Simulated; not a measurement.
# Cl2H5NSi2: vertical energies of changing the electron count in Python

What does it cost to change the electron count of Cl2H5NSi2? A script is to give vertical energies of changing the electron count; the system is Cl2H5NSi2.

Computed with the Python package of the program. Level of theory: Hartree-Fock/def2-SVPD.

### Step 1. The structure

Bond lengths: Si1–N2 1.622 Å, N2–Si3 1.687 Å, Si3–Cl4 2.090 Å, Si3–Cl5 2.047 Å, Si1–H6 1.480 Å, Si1–H7 1.493 Å, Si1–H8 1.532 Å, N2–H9 1.045 Å, Si3–H10 1.441 Å. Angles (14 of 15 angles, heavy atoms first): Si1–N2–Si3 109.2°, N2–Si3–Cl4 106.6°, N2–Si3–Cl5 109.8°, Cl4–Si3–Cl5 102.5°, Si1–N2–H9 108.0°, Si3–N2–H9 109.4°, N2–Si1–H6 113.1°, N2–Si1–H7 110.7°, N2–Si1–H8 108.0°, N2–Si3–H10 115.6°, Cl4–Si3–H10 111.4°, Cl5–Si3–H10 110.0°, H6–Si1–H7 109.9°, H6–Si1–H8 107.1°.

The script holds or builds the structure itself.

### Step 2. Script

Contents of cl2h5nsi2_ip.py:

```python
"""Removing and adding an electron on Cl2H5NSi2 at fixed geometry."""

import dft as az


def energy_of(molecule, charge=0, unpaired=0):
    calc = (
        molecule.calculation()
        .basis(gaussian="def2-SVPD")
        .functional("HF")
    )
    if charge:
        calc = calc.charge(charge)
    if unpaired:
        calc = calc.spin("collinear", total=unpaired)
    report = calc.run(threads=1).report
    if report["published_state_doubts"]:
        print("  doubts:", report["published_state_doubts"])
    return report["free_energy_ev"]

geometry_ang = [
    ("Si", [-0.3932, 1.3325, -0.2273]),
    ("N", [0.6754, 0.1446, -0.5078]),
    ("Si", [0.0543, -1.311, 0.0779]),
    ("Cl", [1.2206, -2.8346, -0.7497]),
    ("Cl", [0.4572, -1.4828, 2.0772]),
    ("H", [-0.6662, 1.5392, 1.213]),
    ("H", [-1.6708, 1.0773, -0.9556]),
    ("H", [0.1982, 2.6394, -0.7651]),
    ("H", [1.5563, 0.3763, 0.004]),
    ("H", [-1.3487, -1.532, -0.1638]),
]
mol = az.Crystal.molecule()
for symbol, xyz in geometry_ang:
    mol = mol.atom(symbol, xyz)

# delta-SCF style differences, no relaxation
parent = energy_of(mol, 0, 0)
cation = energy_of(mol, 1, 1)
print(f"E(N)   = {parent:.5f} eV")
print(f"E(N-1) = {cation:.5f} eV  (1 unpaired)")
print(f"vertical ionisation energy {cation - parent:.3f} eV")
anion = energy_of(mol, -1, 1)
print(f"E(N+1) = {anion:.5f} eV  (1 unpaired)")
print(f"vertical electron affinity {parent - anion:.3f} eV" + ("" if anion < parent else " (unbound in this basis)"))
print(f"fundamental gap IP - EA = {cation + anion - 2 * parent:.3f} eV")
```

### Step 3. The run

Started as:

```sh
$ python cl2h5nsi2_ip.py
```

Log:

```text
E(N)   = -42282.64681 eV
E(N-1) = -42272.49866 eV  (1 unpaired)
vertical ionisation energy 10.148 eV
E(N+1) = -42280.51883 eV  (1 unpaired)
vertical electron affinity -2.128 eV (unbound in this basis)
fundamental gap IP - EA = 12.276 eV
```

Wall time 2.9 min (1 thread of Arm Neoverse V1, shared host); peak memory 0.63 GiB.

### Step 4. The runs side by side

One row for each of the 3 runs:

```
run                system  unpaired or total moment  energy (eV)  <S²>  SCF cycles  CPU time (s)
  1             Cl2H5NSi2                   not set  -42282.6468  0.00          12           3.5
  2  Cl2H5NSi2, charge +1                         1  -42272.4987  0.77         138            61
  3  Cl2H5NSi2, charge -1                         1  -42280.5188  0.75         305           110
```

Totals carry meaning only in balanced differences at one level of theory.

### Step 5. Summary of results

| quantity | value |
| --- | --- |
| vertical ionisation energy | 10.148 eV |
| vertical electron affinity | -2.128 eV |
| runs compared | 3 |

The ionisation energy is a difference of two total energies at the neutral geometry. The added electron isn't bound in this basis, so the negative affinity reflects the basis as much as the molecule. At this unrelaxed geometry removing an electron costs 10.15 eV and an added one is unbound in this basis (by 2.13 eV). What to keep in mind:
- The geometry is a force-field or estimated start, not a minimum of this method, and the basis set is short of its limit. All parts are taken at fixed geometry, without zero-point energy. At an unrelaxed start these energies can be a whole eV from those at the minimum, and a small affinity can change sign.
- A negative electron affinity means that the anion is unbound here; its size hangs on the basis and tends to about zero as the basis grows, and so does its part in any gap built on it.
